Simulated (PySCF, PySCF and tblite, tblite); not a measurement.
# C₉H₁₂O₂: conformers and averaged spectra, part 2 of 2

PySCF and tblite. Atoms count from 0. The steps go on from the part before.

## 7. The ensemble: properties at B97-2/pcSseg-1 in acetonitrile

Job settings and geometry (Å):

```
{"job": {"study": "conf", "smiles": "CC(=O)O[C@]12C=C[C@H](CC1)C2", "search": {"seed": 9736, "n_embed": 90, "ff_keep": 18, "window": 3.0, "nmax": 5, "temps": [250, 273.15, 298.15, 323.15, 373.15], "t_ref": 298.15, "order": 0.002}, "level": {"nmr": {"xc": "B97-2", "basis": "pcSseg-1", "solvent": "acetonitrile"}, "sp": {"xc": "B3LYP", "basis": "def2-SVP", "solvent": "acetonitrile"}}, "kind": "conf"}, "charge": 0, "multiplicity": 1}
C      3.601837     0.304229     0.400069
C      2.281256     0.101687    -0.299160
O      2.150018    -0.139090    -1.468860
O      1.270975     0.240782     0.567160
C     -0.054040     0.123030     0.078450
C     -0.465054     1.023774    -1.061445
C     -1.582110     0.517841    -1.565826
C     -1.924128    -0.718929    -0.774666
C     -2.374417    -0.216423     0.619939
C     -1.081484     0.371574     1.209722
C     -0.520805    -1.241346    -0.453544
H      3.573393    -0.143820     1.388763
H      4.400379    -0.126325    -0.195997
H      3.777092     1.372579     0.510938
H      0.053942     1.925985    -1.323598
H     -2.198079     0.925280    -2.345731
H     -2.616758    -1.411556    -1.245633
H     -3.166618     0.526202     0.537706
H     -2.742725    -1.047720     1.219757
H     -1.162384     1.432387     1.439597
H     -0.761495    -0.153158     2.108537
H      0.035315    -1.549920    -1.335891
H     -0.499380    -2.025399     0.301610
```

Output:

```text
conformer  sym    E(xTB)   E(DFT)   G(298.15 K)  weight  dipole/D
    1     C1      0.000    0.360    0.017   0.4929    1.904
    2     C1      0.123    0.000    0.000   0.5071    2.422

mean shielding (ppm) by class
class atoms           250 K   273.15 K   298.15 K   323.15 K   373.15 K
  0 C  0            161.555    161.546    161.539    161.532    161.521
  1 C  1               9.49      9.493      9.496      9.498      9.502
  2 O  2             -87.73    -87.712    -87.696    -87.682    -87.659
  3 O  3            114.805    114.943    115.069    115.177    115.351
  4 C  4             93.385      93.36     93.336     93.317     93.285
  5 C  5             43.718     43.759     43.798      43.83     43.883
  6 C  6             46.776     46.709     46.648     46.596     46.512
  7 C  7            143.731     143.73     143.73     143.73    143.729
  8 C  8            157.824     157.79    157.757     157.73    157.686
  9 C  9            156.568    156.644    156.713    156.773     156.87
 10 C  10           132.017    131.999    131.983    131.969    131.946
 11 H  11,12,13      29.515     29.516     29.516     29.516     29.516
 12 H  14            25.364     25.363     25.363     25.362     25.362
 13 H  15            25.342     25.338     25.335     25.332     25.328
 14 H  16            29.028     29.029     29.029     29.029      29.03
 15 H  17            30.564     30.563     30.562     30.561     30.559
 16 H  18            29.727     29.725     29.724     29.723     29.721
 17 H  19            30.459     30.465      30.47     30.475     30.483
 18 H  20            29.353     29.338     29.325     29.313     29.295
 19 H  21            29.793     29.812      29.83     29.846      29.87
 20 H  22            29.929     29.908      29.89     29.873     29.847
```

It took 2.5 min on 1 thread of AMD EPYC 7B13, shared host. This counts the runs that the step sums up.

The search (ETKDG and KDG, MMFF94s, GFN2-xTB) embedded 90 structures, kept 3 distinct ones after the force field and 2 after xTB; 2 were carried on (window 3.0 kcal/mol at the search's own energies). Energies: B3LYP/def2-SVP in acetonitrile with D3(BJ).

The conformers at 298 K:

| no. | group | mirror pair | ΔE xTB | ΔE DFT | ΔG | weight (%) | μ (D) | O2–C1–O3–C4 (°) | C1–O3–C4–C9 (°) | A, B, C (GHz) |
| --- | --- | --- | --- | --- | --- | --- | --- | --- | --- | --- |
| 1 | C1 | no | 0.00 | 0.36 | 0.02 | 49.3 | 1.90 | -1 | 65 | 2.60, 0.81, 0.74 |
| 2 | C1 | no | 0.12 | 0.00 | 0.00 | 50.7 | 2.42 | -1 | -178 | 2.63, 0.82, 0.74 |

Energies in kcal/mol. ΔG holds xTB vibrations and rotation, symmetry numbers and mirror pairs.

Weights (%) by temperature:

| no. | 250 K | 273 K | 298 K | 323 K | 373 K |
| --- | --- | --- | --- | --- | --- |
| 2 | 54.1 | 52.3 | 50.7 | 49.3 | 47.1 |
| 1 | 45.9 | 47.7 | 49.3 | 50.7 | 52.9 |

Other ways of weighting, at the same temperature:

| scheme | 2 | 1 | mean μ (D) |
| --- | --- | --- | --- |
| DFT free energy | 51 | 49 | 2.17 |
| DFT energy, symmetry counted | 65 | 35 | 2.24 |
| DFT energy alone | 65 | 35 | 2.24 |
| xTB energy, symmetry counted | 45 | 55 | 2.14 |
| xTB free energy | 31 | 69 | 2.07 |
| lowest conformer only | 100 | 0 | 2.42 |
| equal weights | 50 | 50 | 2.16 |
| conformers found from three starts alone | 100 | 0 | 2.42 |

Shifts against references run at the same level (¹³C TMS 187.1, ¹H TMS 31.80 ppm of shielding), by class of atoms, at 298 K:

| atoms | environment | no. 2 | no. 1 | average |
| --- | --- | --- | --- | --- |
| C1 | ester carbonyl carbon | 177.7 | 177.5 | 177.6 |
| C5 | alkene CH | 144.5 | 142.1 | 143.3 |
| C6 | alkene CH | 138.6 | 142.4 | 140.4 |
| C4 | allylic fully substituted sp3 carbon bonded to O | 93.1 | 94.5 | 93.8 |
| C10 | sp3 CH2 in a ring | 54.6 | 55.6 | 55.1 |
| C7 | allylic sp3 CH | 43.4 | 43.4 | 43.4 |
| C9 | sp3 CH2 in a ring | 32.5 | 28.2 | 30.4 |
| C8 | sp3 CH2 in a ring | 28.4 | 30.3 | 29.3 |
| C0 | methyl carbon α to a carbonyl | 25.3 | 25.8 | 25.6 |
| H15 | hydrogen on an alkene CH | 6.37 | 6.56 | 6.46 |
| H14 | hydrogen on an alkene CH | 6.42 | 6.45 | 6.43 |
| H16 | hydrogen on an allylic sp3 CH | 2.78 | 2.75 | 2.77 |
| H20 | hydrogen on an sp3 CH2 in a ring | 2.06 | 2.89 | 2.47 |
| H11, H12, H13 | hydrogen on a methyl carbon α to a carbonyl | 2.29 | 2.28 | 2.28 |
| H18 | hydrogen on an sp3 CH2 in a ring | 2.03 | 2.12 | 2.07 |
| H21 | hydrogen on an sp3 CH2 in a ring | 2.51 | 1.41 | 1.97 |
| H22 | hydrogen on an sp3 CH2 in a ring | 1.34 | 2.50 | 1.91 |
| H19 | hydrogen on an sp3 CH2 in a ring | 1.50 | 1.15 | 1.33 |
| H17 | hydrogen on an sp3 CH2 in a ring | 1.20 | 1.27 | 1.24 |
| O2 | ester carbonyl oxygen | -88.2 (σ) | -87.2 (σ) | -87.7 (σ) |
| O3 | ester alkoxy oxygen | 111.2 (σ) | 119.0 (σ) | 115.1 (σ) |

Effective distances for nuclear Overhauser effects, ⟨r⁻⁶⟩^(−1/6) over all pairs of two classes (Å): H17···H18 1.77; H19···H20 1.77; H21···H22 1.79; H18···H20 2.34; H17···H19 2.38; H16···H18 2.49; H18···H22 2.61; H20···H22 2.61.

## 8. Outcome

This closing draws on all 2 parts.

| quantity | value |
| --- | --- |
| conformers | 2; the first in weight is no. 2 (C1), 51 % at 298 K |
| root-mean-square dipole | 2.18 D |
| averaged ¹³C shifts (B97-2/pcSseg-1 in acetonitrile) | 177.6, 143.3, 140.4, 93.8, 55.1, 43.4, 30.4, 29.3, 25.6 ppm |
| averaged ¹H shifts (B97-2/pcSseg-1 in acetonitrile) | 6.46, 6.43, 2.77, 2.47, 2.28, 2.07, 1.97, 1.91, 1.33, 1.24 ppm |

**Reading.** Conformer 2 leads with 51 % at 298 K, and its share goes from 54 % at 250 K to 47 % at 373 K. xTB puts no. 1 lowest, DFT no. 2. Among conformers over 5 %, H22 differs by 1.16 ppm, while the average moves by 0.08 ppm from 250 to 373 K.
